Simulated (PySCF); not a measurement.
# GaSe at other levels of theory, part 3 of 4

PySCF 2.14.0; each run moves one setting of the base script, with the edits that it forces.

## (4) NEVPT2

Edit 2 changes step after the SCF: casscf → nevpt2.

Input file input.py:

```python
from pyscf import gto, scf, mcscf, mrpt

mol = gto.M(
    atom='Ga 0 0 0; Se 0 0 2.32',
    basis='sbkjc',
    ecp={'Ga': 'sbkjc', 'Se': 'sbkjc'},
    charge=0,
    spin=1,
    verbose=4,
)
mf = scf.ROHF(mol)
mf = mf.newton()
mf.kernel()
mc = mcscf.CASSCF(mf, 5, 7)
mc.kernel()
mc.analyze()
mrpt.NEVPT(mc).kernel()
mf.dip_moment()
print('orbital energies (hartree):', mf.mo_energy[..., max(0, mol.nelec[1]-3):mol.nelec[0]+3].round(4))
```

Command:

```bash
$ OMP_NUM_THREADS=1 python input.py
```

Standard output:

```text
[... 58 set-up lines left out, the same as in an earlier log ...]
macro= 0  E= -251.336618227996  delta_E= -28.4026  |g|= 11.8476  3 KF 15 JK
macro= 1  E= -260.777933197229  delta_E= -9.44131  |g|= 3.42441  3 KF 15 JK
macro= 2  E= -263.161911147561  delta_E= -2.38398  |g|= 1.34677  3 KF 15 JK
macro= 3  E= -264.928588596228  delta_E= -1.76668  |g|= 1.44957  3 KF 15 JK
macro= 4  E= -265.673356668343  delta_E= -0.744768  |g|= 0.310997  3 KF 17 JK
macro= 5  E= -266.009882944608  delta_E= -0.336526  |g|= 0.565028  3 KF 16 JK
macro= 6  E= -266.296054016533  delta_E= -0.286171  |g|= 0.217532  3 KF 18 JK
macro= 7  E= -266.320040406596  delta_E= -0.0239864  |g|= 0.0419169  4 KF 22 JK
macro= 8  E= -266.323002196498  delta_E= -0.00296179  |g|= 0.00600736  4 KF 20 JK
macro= 9  E= -266.323660315196  delta_E= -0.000658119  |g|= 8.98037e-05  5 KF 29 JK
macro= 10  E= -266.323660315429  delta_E= -2.32831e-10  |g|= 1.54516e-05  1 KF 5 JK
Canonicalize SCF orbitals
macro X = 11  E=-266.323660315429  |g|= 1.54516e-05  total 36 KF 199 JK
converged SCF energy = -266.323660315429

******** <class 'pyscf.mcscf.mc1step.CASSCF'> ********
CAS (4e+3e, 5o), ncore = 10, nvir = 24
max_cycle_macro = 50
max_cycle_micro = 4
conv_tol = 1e-07
conv_tol_grad = None
orbital rotation max_stepsize = 0.02
orbital rotation threshold for CI restart = 0.01
augmented hessian ah_max_cycle = 30
augmented hessian ah_conv_tol = 1e-12
augmented hessian ah_linear dependence = 1e-14
augmented hessian ah_level shift = 1e-08
augmented hessian ah_start_tol = 2.5
augmented hessian ah_start_cycle = 3
augmented hessian ah_grad_trust_region = 3
kf_trust_region = 3
kf_interval = 4
ci_response_space = 4
ci_grad_trust_region = 3
with_dep4 0
natorb = False
canonicalization = True
sorting_mo_energy = False
ao2mo_level = 2
internal_rotation = False
******** <class 'pyscf.fci.direct_spin1.FCISolver'> ********
max. cycles = 50
conv_tol = 1e-08
davidson only = False
linear dependence = 1e-12
level shift = 0.001
max iter space = 12
nroots = 1
pspace_size = 400
spin = None
CASCI E = -266.330191460395  S^2 = 0.7500000
Set conv_tol_grad to 0.000316228
macro iter   1 ( 21 JK    4 micro), CASSCF E = -266.338168887962  dE = -7.97742757e-03  S^2 = 0.7500000
               |grad[o]|=0.0168  |grad[c]|=0.0128  |ddm|=0.0392  |maxRot[o]|=0.304
macro iter   2 ( 21 JK    4 micro), CASSCF E = -266.338299294929  dE = -1.30406967e-04  S^2 = 0.7500000
               |grad[o]|=0.00936  |grad[c]|=0.0151  |ddm|=0.003  |maxRot[o]|=0.148
macro iter   3 (  7 JK    2 micro), CASSCF E = -266.338382016187  dE = -8.27212580e-05  S^2 = 0.7500000
               |grad[o]|=0.00603  |grad[c]|=0.000628  |ddm|=0.000342  |maxRot[o]|=0.068
macro iter   4 ( 17 JK    4 micro), CASSCF E = -266.338328219868  dE =  5.37963198e-05  S^2 = 0.7500000
               |grad[o]|=0.00411  |grad[c]|=0.0185  |ddm|=0.00115  |maxRot[o]|=0.115
macro iter   5 ( 17 JK    4 micro), CASSCF E = -266.338320883742  dE =  7.33612546e-06  S^2 = 0.7500000
               |grad[o]|=0.00472  |grad[c]|=0.00148  |ddm|=0.000215  |maxRot[o]|=0.0319
macro iter   6 ( 25 JK    4 micro), CASSCF E = -266.338331970169  dE = -1.10864268e-05  S^2 = 0.7500000
               |grad[o]|=0.00407  |grad[c]|=0.000214  |ddm|=4.26e-05  |maxRot[o]|=0.0188
macro iter   7 ( 21 JK    4 micro), CASSCF E = -266.338325933250  dE =  6.03691910e-06  S^2 = 0.7500000
               |grad[o]|=0.00369  |grad[c]|=0.000969  |ddm|=5.59e-05  |maxRot[o]|=0.0583
macro iter   8 ( 25 JK    4 micro), CASSCF E = -266.338333244552  dE = -7.31130206e-06  S^2 = 0.7500000
               |grad[o]|=0.00318  |grad[c]|=0.00037  |ddm|=3.74e-05  |maxRot[o]|=0.0144
macro iter   9 ( 21 JK    4 micro), CASSCF E = -266.338332635948  dE =  6.08603727e-07  S^2 = 0.7500000
               |grad[o]|=0.00292  |grad[c]|=0.000323  |ddm|=6.14e-05  |maxRot[o]|=0.014
macro iter  10 ( 25 JK    4 micro), CASSCF E = -266.338338538707  dE = -5.90275920e-06  S^2 = 0.7500000
               |grad[o]|=0.00225  |grad[c]|=0.000331  |ddm|=3.84e-05  |maxRot[o]|=0.0173
[... 48 lines of further cycles left out ...]
macro iter  35 (  7 JK    2 micro), CASSCF E = -266.338802523885  dE = -2.19359429e-05  S^2 = 0.7500000
               |grad[o]|=0.000418  |grad[c]|=0.00247  |ddm|=0.000318  |maxRot[o]|=0.0699
macro iter  36 (  7 JK    2 micro), CASSCF E = -266.338822948628  dE = -2.04247429e-05  S^2 = 0.7500000
               |grad[o]|=0.000421  |grad[c]|=0.00238  |ddm|=0.000308  |maxRot[o]|=0.0699
macro iter  37 (  7 JK    2 micro), CASSCF E = -266.338841407926  dE = -1.84592976e-05  S^2 = 0.7500000
               |grad[o]|=0.000416  |grad[c]|=0.00229  |ddm|=0.000292  |maxRot[o]|=0.0699
macro iter  38 (  7 JK    2 micro), CASSCF E = -266.338857466050  dE = -1.60581244e-05  S^2 = 0.7500000
               |grad[o]|=0.000401  |grad[c]|=0.0022  |ddm|=0.00025  |maxRot[o]|=0.0699
macro iter  39 (  7 JK    2 micro), CASSCF E = -266.338870721918  dE = -1.32558680e-05  S^2 = 0.7500000
               |grad[o]|=0.000372  |grad[c]|=0.00212  |ddm|=0.000242  |maxRot[o]|=0.0699
macro iter  40 (  7 JK    2 micro), CASSCF E = -266.338880830842  dE = -1.01089238e-05  S^2 = 0.7500000
               |grad[o]|=0.000329  |grad[c]|=0.00208  |ddm|=0.000218  |maxRot[o]|=0.0699
macro iter  41 (  7 JK    2 micro), CASSCF E = -266.338887511443  dE = -6.68060090e-06  S^2 = 0.7500000
               |grad[o]|=0.000268  |grad[c]|=0.00207  |ddm|=0.000196  |maxRot[o]|=0.0699
macro iter  42 (  7 JK    2 micro), CASSCF E = -266.338890534943  dE = -3.02349991e-06  S^2 = 0.7500000
               |grad[o]|=0.000185  |grad[c]|=0.00212  |ddm|=0.000173  |maxRot[o]|=0.0699
macro iter  43 (  3 JK    1 micro), CASSCF E = -266.338890704829  dE = -1.69886050e-07  S^2 = 0.7500000
               |grad[o]|=7.73e-05  |grad[c]|=0.000189  |ddm|=9.78e-05  |maxRot[o]|=0.0199
macro iter  44 (  1 JK    1 micro), CASSCF E = -266.338890705007  dE = -1.78488335e-10  S^2 = 0.7500000
               |grad[o]|=1.5e-05  |grad[c]|=9.67e-06  |ddm|=5.01e-06  |maxRot[o]|=    0
1-step CASSCF converged in  44 macro (468 JK 110 micro) steps
CASSCF canonicalization
Density matrix diagonal elements [1.97844181 1.99941374 1.96499557 1.00224067 0.05490821]
CASSCF energy = -266.338890705007
CASCI E = -266.338890705007  E(CI) = -9.98041286483340  S^2 = 0.7500000
Natural occ [1.9995294  1.99935468 1.94396712 1.00225145 0.05489734]
Natural orbital (expansion on meta-Lowdin AOs) in CAS space
               #1        #2        #3        #4        #5
0 Ga 3s         -0.01816   0.00795  -0.06401  -0.00000  -0.00000
0 Ga 4s          0.23250  -0.19260   0.87574   0.00000   0.00000
0 Ga 5s          0.09283  -0.00979   0.25250   0.00000   0.00000
0 Ga 6s          0.01885   0.00021   0.03156   0.00000   0.00000
0 Ga 3px        -0.00002   0.00002  -0.00000  -0.00679  -0.04164
0 Ga 3py         0.00001  -0.00001   0.00000  -0.01241  -0.07618
0 Ga 3pz        -0.04247   0.02039   0.02579   0.00000  -0.00000
0 Ga 4px         0.00060  -0.00054   0.00001   0.13703   0.36748
0 Ga 4py        -0.00033   0.00030  -0.00001   0.25056   0.67220
0 Ga 4pz         0.31221  -0.31165  -0.33613  -0.00000   0.00000
0 Ga 5px         0.00008  -0.00007   0.00000   0.01686   0.24952
0 Ga 5py        -0.00004   0.00004  -0.00000   0.03083   0.45645
0 Ga 5pz         0.15413  -0.02636  -0.10068  -0.00000   0.00000
0 Ga 6px         0.00004  -0.00003   0.00000   0.00721   0.09856
0 Ga 6py        -0.00002   0.00002  -0.00000   0.01318   0.18030
0 Ga 6pz         0.05667  -0.00956  -0.04158  -0.00000   0.00000
0 Ga 3dxy        0.05435  -0.00132   0.06475   0.00000  -0.00000
0 Ga 3dyz        0.00001  -0.00003   0.00000  -0.02885   0.03772
0 Ga 3dz^2      -0.07728   0.02747  -0.02675   0.00000   0.00000
0 Ga 3dxz       -0.00003   0.00005  -0.00000  -0.01578   0.02062
0 Ga 3dx2-y2    -0.03484   0.00085  -0.04152   0.00000  -0.00000
0 Ga 4dxy        0.01743  -0.00032   0.02298   0.00000   0.00000
0 Ga 4dyz       -0.00000  -0.00000   0.00000  -0.00536  -0.01843
0 Ga 4dz^2      -0.01647   0.00587  -0.01402   0.00000  -0.00000
0 Ga 4dxz        0.00000   0.00001  -0.00000  -0.00293  -0.01008
0 Ga 4dx2-y2    -0.01117   0.00021  -0.01474   0.00000   0.00000
0 Ga 5dxy        0.01275   0.00054   0.02526   0.00000   0.00000
0 Ga 5dyz       -0.00004   0.00003  -0.00000   0.02404  -0.12754
0 Ga 5dz^2       0.01735  -0.01468  -0.01534  -0.00000  -0.00000
0 Ga 5dxz        0.00007  -0.00006   0.00000   0.01315  -0.06972
0 Ga 5dx2-y2    -0.00817  -0.00035  -0.01620   0.00000   0.00000
1 Se 4s         -0.11444  -0.92622  -0.07637   0.00000  -0.00000
1 Se 5s         -0.08783  -0.04372  -0.04039   0.00000  -0.00000
1 Se 4px         0.00164  -0.00146   0.00000   0.45182  -0.10884
1 Se 4py        -0.00089   0.00080  -0.00001   0.82613  -0.19910
1 Se 4pz        -0.87573  -0.04198   0.13499   0.00001   0.00000
1 Se 5px         0.00035  -0.00031   0.00000   0.08069  -0.06403
1 Se 5py        -0.00019   0.00017  -0.00000   0.14754  -0.11714
1 Se 5pz        -0.10637  -0.04296   0.06565   0.00000   0.00000
<mo_coeff-mcscf|mo_coeff-hf>  1      1        0.99997999
<mo_coeff-mcscf|mo_coeff-hf>  2      3        0.99999874
<mo_coeff-mcscf|mo_coeff-hf>  3      2        0.99999855
<mo_coeff-mcscf|mo_coeff-hf>  4      4        0.99996966
<mo_coeff-mcscf|mo_coeff-hf>  5      6        0.99999980
<mo_coeff-mcscf|mo_coeff-hf>  6      7        0.97855567
<mo_coeff-mcscf|mo_coeff-hf>  7      9        0.99999947
<mo_coeff-mcscf|mo_coeff-hf>  8      8        0.99999860
<mo_coeff-mcscf|mo_coeff-hf>  9      5        0.97324220
<mo_coeff-mcscf|mo_coeff-hf>  10     12       0.99999594
<mo_coeff-mcscf|mo_coeff-hf>  11     10       0.61067118
<mo_coeff-mcscf|mo_coeff-hf>  11     11       0.77874870
<mo_coeff-mcscf|mo_coeff-hf>  12     10      -0.69469788
<mo_coeff-mcscf|mo_coeff-hf>  12     11       0.59299005
<mo_coeff-mcscf|mo_coeff-hf>  12     13      -0.40080101
<mo_coeff-mcscf|mo_coeff-hf>  13     13       0.90944595
<mo_coeff-mcscf|mo_coeff-hf>  14     14       0.99999882
<mo_coeff-mcscf|mo_coeff-hf>  15     15       0.89689514
<mo_coeff-mcscf|mo_coeff-hf>  16     16       0.99999657
<mo_coeff-mcscf|mo_coeff-hf>  17     17       0.99995649
<mo_coeff-mcscf|mo_coeff-hf>  18     18       0.99990077
<mo_coeff-mcscf|mo_coeff-hf>  19     19       0.80719452
<mo_coeff-mcscf|mo_coeff-hf>  19     22       0.46724608
<mo_coeff-mcscf|mo_coeff-hf>  20     20       0.99998633
<mo_coeff-mcscf|mo_coeff-hf>  21     19      -0.55903887
<mo_coeff-mcscf|mo_coeff-hf>  21     22       0.80128450
<mo_coeff-mcscf|mo_coeff-hf>  22     21       0.99983757
<mo_coeff-mcscf|mo_coeff-hf>  23     23       0.99998314
<mo_coeff-mcscf|mo_coeff-hf>  24     24       0.99990472
<mo_coeff-mcscf|mo_coeff-hf>  25     27       0.98382337
<mo_coeff-mcscf|mo_coeff-hf>  26     26       0.99994178
<mo_coeff-mcscf|mo_coeff-hf>  27     25       0.99999611
<mo_coeff-mcscf|mo_coeff-hf>  28     28       0.99999858
<mo_coeff-mcscf|mo_coeff-hf>  29     29       0.99998591
<mo_coeff-mcscf|mo_coeff-hf>  30     30       0.99970506
<mo_coeff-mcscf|mo_coeff-hf>  31     31       0.99999957
<mo_coeff-mcscf|mo_coeff-hf>  32     32       0.99999885
<mo_coeff-mcscf|mo_coeff-hf>  33     33       0.99999907
<mo_coeff-mcscf|mo_coeff-hf>  34     35       0.99999923
<mo_coeff-mcscf|mo_coeff-hf>  35     34       0.99997133
<mo_coeff-mcscf|mo_coeff-hf>  36     36       0.99999951
<mo_coeff-mcscf|mo_coeff-hf>  37     37       0.99999960
<mo_coeff-mcscf|mo_coeff-hf>  38     38       0.99997160
<mo_coeff-mcscf|mo_coeff-hf>  39     39       1.00000000
** Largest CI components **
  [alpha occ-orbitals] [beta occ-orbitals]            CI coefficient
  [0 1 2 3]            [0 1 2]                        -0.985604060428
  [0 1 3 4]            [0 1 4]                        -0.103200906201
 ** Mulliken pop on meta-lowdin orthogonal AOs  **
 ** Mulliken pop  **
pop of  0 Ga 3s           1.97369
pop of  0 Ga 4s           1.69893
pop of  0 Ga 5s           0.14763
pop of  0 Ga 6s           0.02766
pop of  0 Ga 3px          1.94975
pop of  0 Ga 3py          1.94986
pop of  0 Ga 3pz          1.95461
pop of  0 Ga 4px          0.20646
pop of  0 Ga 4py          0.14389
pop of  0 Ga 4pz          0.61433
pop of  0 Ga 5px          0.01137
pop of  0 Ga 5py          0.01781
pop of  0 Ga 5pz          0.07303
pop of  0 Ga 6px          0.04433
pop of  0 Ga 6py          0.04527
pop of  0 Ga 6pz          0.05237
pop of  0 Ga 3dxy         1.72165
pop of  0 Ga 3dyz         1.72224
pop of  0 Ga 3dz^2        1.72440
pop of  0 Ga 3dxz         1.72315
pop of  0 Ga 3dx2-y2      1.72205
pop of  0 Ga 4dxy         0.17931
pop of  0 Ga 4dyz         0.17862
pop of  0 Ga 4dz^2        0.17699
pop of  0 Ga 4dxz         0.17854
pop of  0 Ga 4dx2-y2      0.17927
pop of  0 Ga 5dxy         0.09892
pop of  0 Ga 5dyz         0.10118
pop of  0 Ga 5dz^2        0.09424
pop of  0 Ga 5dxz         0.10126
pop of  0 Ga 5dx2-y2      0.09863
pop of  1 Se 4s           1.75515
pop of  1 Se 5s           0.02265
pop of  1 Se 4px          1.50398
pop of  1 Se 4py          1.07558
pop of  1 Se 4pz          1.59261
pop of  1 Se 5px          0.06406
pop of  1 Se 5py          0.03979
pop of  1 Se 5pz          0.03473
 ** Mulliken atomic charges  **
charge of    0Ga =      0.08855
charge of    1Se =     -0.08855
Mulliken spin population analysis on meta-Lowdin AOs:
 ** Mulliken pop on meta-lowdin orthogonal AOs  **
 ** Mulliken pop  **
pop of  0 Ga 3s           0.00000
pop of  0 Ga 4s           0.00036
pop of  0 Ga 5s           0.00003
pop of  0 Ga 6s           0.00000
pop of  0 Ga 3px          0.00004
pop of  0 Ga 3py          0.00014
pop of  0 Ga 3pz         -0.00000
pop of  0 Ga 4px          0.01768
pop of  0 Ga 4py          0.05912
pop of  0 Ga 4pz         -0.00003
pop of  0 Ga 5px          0.00029
pop of  0 Ga 5py          0.00096
pop of  0 Ga 5pz         -0.00001
pop of  0 Ga 6px          0.00005
pop of  0 Ga 6py          0.00017
pop of  0 Ga 6pz         -0.00000
pop of  0 Ga 3dxy         0.00000
pop of  0 Ga 3dyz         0.00086
pop of  0 Ga 3dz^2        0.00000
pop of  0 Ga 3dxz         0.00026
pop of  0 Ga 3dx2-y2      0.00000
pop of  0 Ga 4dxy         0.00000
pop of  0 Ga 4dyz         0.00003
pop of  0 Ga 4dz^2        0.00000
pop of  0 Ga 4dxz         0.00001
pop of  0 Ga 4dx2-y2      0.00000
pop of  0 Ga 5dxy         0.00000
pop of  0 Ga 5dyz         0.00068
pop of  0 Ga 5dz^2       -0.00000
pop of  0 Ga 5dxz         0.00020
pop of  0 Ga 5dx2-y2      0.00000
pop of  1 Se 4s           0.00022
pop of  1 Se 5s           0.00000
pop of  1 Se 4px          0.20495
pop of  1 Se 4py          0.68520
pop of  1 Se 4pz         -0.00004
pop of  1 Se 5px          0.00664
pop of  1 Se 5py          0.02219
pop of  1 Se 5pz         -0.00001
 ** Mulliken atomic charges  **
charge of    0Ga =     20.91914
charge of    1Se =      5.08086
spop of 0 Ga 3s         0.00000
spop of 0 Ga 4s         0.00036
spop of 0 Ga 5s         0.00003
spop of 0 Ga 6s         0.00000
spop of 0 Ga 3px        0.00004
spop of 0 Ga 3py        0.00014
spop of 0 Ga 3pz       -0.00000
spop of 0 Ga 4px        0.01768
spop of 0 Ga 4py        0.05912
spop of 0 Ga 4pz       -0.00003
spop of 0 Ga 5px        0.00029
spop of 0 Ga 5py        0.00096
spop of 0 Ga 5pz       -0.00001
spop of 0 Ga 6px        0.00005
spop of 0 Ga 6py        0.00017
spop of 0 Ga 6pz       -0.00000
spop of 0 Ga 3dxy       0.00000
spop of 0 Ga 3dyz       0.00086
spop of 0 Ga 3dz^2      0.00000
spop of 0 Ga 3dxz       0.00026
spop of 0 Ga 3dx2-y2    0.00000
spop of 0 Ga 4dxy       0.00000
spop of 0 Ga 4dyz       0.00003
spop of 0 Ga 4dz^2      0.00000
spop of 0 Ga 4dxz       0.00001
spop of 0 Ga 4dx2-y2    0.00000
spop of 0 Ga 5dxy       0.00000
spop of 0 Ga 5dyz       0.00068
spop of 0 Ga 5dz^2     -0.00000
spop of 0 Ga 5dxz       0.00020
spop of 0 Ga 5dx2-y2    0.00000
spop of 1 Se 4s         0.00022
spop of 1 Se 5s         0.00000
spop of 1 Se 4px        0.20495
spop of 1 Se 4py        0.68520
spop of 1 Se 4pz       -0.00004
spop of 1 Se 5px        0.00664
spop of 1 Se 5py        0.02219
spop of 1 Se 5pz       -0.00001
Mulliken atomic spins:
spin of  0Ga =      0.08086
spin of  1Se =      0.91914

******** <class 'pyscf.mrpt.nevpt2.NEVPT'> ********
NEVPT2 (4e+3e, 5o), ncore = 10, nvir = 24
root = 0
Natural occ [1.9995294  1.99935468 1.94396712 1.00225145 0.05489734]
Natural orbital (expansion on meta-Lowdin AOs) in CAS space
               #1        #2        #3        #4        #5
0 Ga 3s         -0.01816   0.00795  -0.06401  -0.00000  -0.00000
0 Ga 4s          0.23250  -0.19260   0.87574   0.00000   0.00000
0 Ga 5s          0.09283  -0.00979   0.25250   0.00000   0.00000
0 Ga 6s          0.01885   0.00021   0.03156   0.00000   0.00000
0 Ga 3px        -0.00002   0.00002  -0.00000  -0.00679  -0.04164
0 Ga 3py         0.00001  -0.00001   0.00000  -0.01241  -0.07618
0 Ga 3pz        -0.04247   0.02039   0.02579   0.00000  -0.00000
0 Ga 4px         0.00060  -0.00054   0.00001   0.13703   0.36748
0 Ga 4py        -0.00033   0.00030  -0.00001   0.25056   0.67220
0 Ga 4pz         0.31221  -0.31165  -0.33613  -0.00000   0.00000
0 Ga 5px         0.00008  -0.00007   0.00000   0.01686   0.24952
0 Ga 5py        -0.00004   0.00004  -0.00000   0.03083   0.45645
0 Ga 5pz         0.15413  -0.02636  -0.10068  -0.00000   0.00000
0 Ga 6px         0.00004  -0.00003   0.00000   0.00721   0.09856
0 Ga 6py        -0.00002   0.00002  -0.00000   0.01318   0.18030
0 Ga 6pz         0.05667  -0.00956  -0.04158  -0.00000   0.00000
0 Ga 3dxy        0.05435  -0.00132   0.06475   0.00000  -0.00000
0 Ga 3dyz        0.00001  -0.00003   0.00000  -0.02885   0.03772
0 Ga 3dz^2      -0.07728   0.02747  -0.02675   0.00000   0.00000
0 Ga 3dxz       -0.00003   0.00005  -0.00000  -0.01578   0.02062
0 Ga 3dx2-y2    -0.03484   0.00085  -0.04152   0.00000  -0.00000
0 Ga 4dxy        0.01743  -0.00032   0.02298   0.00000   0.00000
0 Ga 4dyz       -0.00000  -0.00000   0.00000  -0.00536  -0.01843
0 Ga 4dz^2      -0.01647   0.00587  -0.01402   0.00000  -0.00000
0 Ga 4dxz        0.00000   0.00001  -0.00000  -0.00293  -0.01008
0 Ga 4dx2-y2    -0.01117   0.00021  -0.01474   0.00000   0.00000
0 Ga 5dxy        0.01275   0.00054   0.02526   0.00000   0.00000
0 Ga 5dyz       -0.00004   0.00003  -0.00000   0.02404  -0.12754
0 Ga 5dz^2       0.01735  -0.01468  -0.01534  -0.00000  -0.00000
0 Ga 5dxz        0.00007  -0.00006   0.00000   0.01315  -0.06972
0 Ga 5dx2-y2    -0.00817  -0.00035  -0.01620   0.00000   0.00000
1 Se 4s         -0.11444  -0.92622  -0.07637   0.00000  -0.00000
1 Se 5s         -0.08783  -0.04372  -0.04039   0.00000  -0.00000
1 Se 4px         0.00164  -0.00146   0.00000   0.45182  -0.10884
1 Se 4py        -0.00089   0.00080  -0.00001   0.82613  -0.19910
1 Se 4pz        -0.87573  -0.04198   0.13499   0.00001   0.00000
1 Se 5px         0.00035  -0.00031   0.00000   0.08069  -0.06403
1 Se 5py        -0.00019   0.00017  -0.00000   0.14754  -0.11714
1 Se 5pz        -0.10637  -0.04296   0.06565   0.00000   0.00000
<CAS-nat-orb|mo-hf>  11     11       0.76291184
<CAS-nat-orb|mo-hf>  11     13      -0.62013007
<CAS-nat-orb|mo-hf>  12     10      -0.98006573
<CAS-nat-orb|mo-hf>  13     11       0.60907162
<CAS-nat-orb|mo-hf>  13     13       0.78248997
<CAS-nat-orb|mo-hf>  14     14       0.99999224
<CAS-nat-orb|mo-hf>  15     15       0.89689106
Sr    (-1)',   E = -0.00483576778515
Si    (+1)',   E = -0.00001194166866
Sijrs (0)  ,   E = -0.32540134624899
Sijr  (+1) ,   E = -0.01045107100057
Srsi  (-1) ,   E = -0.02774556384896
Srs   (-2) ,   E = -0.02085395561486
Sij   (+2) ,   E = -0.00014629302946
Sir   (0)' ,   E = -0.00371831144356
Nevpt2 Energy = -0.393164250640194
Dipole moment(X, Y, Z, Debye):  0.00012,  0.00018, -2.02889
orbital energies (hartree): [-0.494  -0.3492 -0.3069 -0.2069  0.0475  0.0481  0.1409]
```

It took 19 s on 1 thread of Arm Neoverse N1, shared host.

This run: E(SCF) = -266.323660 Eh (no change), 11 macro-iterations, E(CAS) − E(SCF) = -0.01523 Eh, NEVPT2 = -0.39316 Eh, μ = 2.03 D (of the SCF density).

Natural occupations of the active orbitals: 2.00, 2.00, 1.94, 1.00, 0.05. All lie within 0.1 of a whole number.

[end of part 3 of 4]
